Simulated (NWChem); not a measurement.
```json
[
 {"": "A", "SMILES": "C(F)=C(F)F", "formula": "C2HF3", "geometry optimised at": "PBE0/def2-SVP"},
 {"": "B", "SMILES": "C/C=C/C=C", "formula": "C5H8", "geometry optimised at": "PBE0/def2-SVP"},
 {"": "C", "SMILES": "FSF", "formula": "SF2", "geometry optimised at": "PBE0/def2-SVP"},
 {"": "D", "SMILES": "B(Br)(Br)Br", "formula": "BBr3", "geometry optimised at": "PBE0/def2-SVP"}
]
```

**Question.** Rank by dipole moment, lowest first, as NWChem gives it at B3LYP/def2-SVP. Flexible species stand in one conformer each, which need not be the lowest.

**Answer.** D (0.00 D), B (0.67 D), A (1.15 D), C (1.43 D)
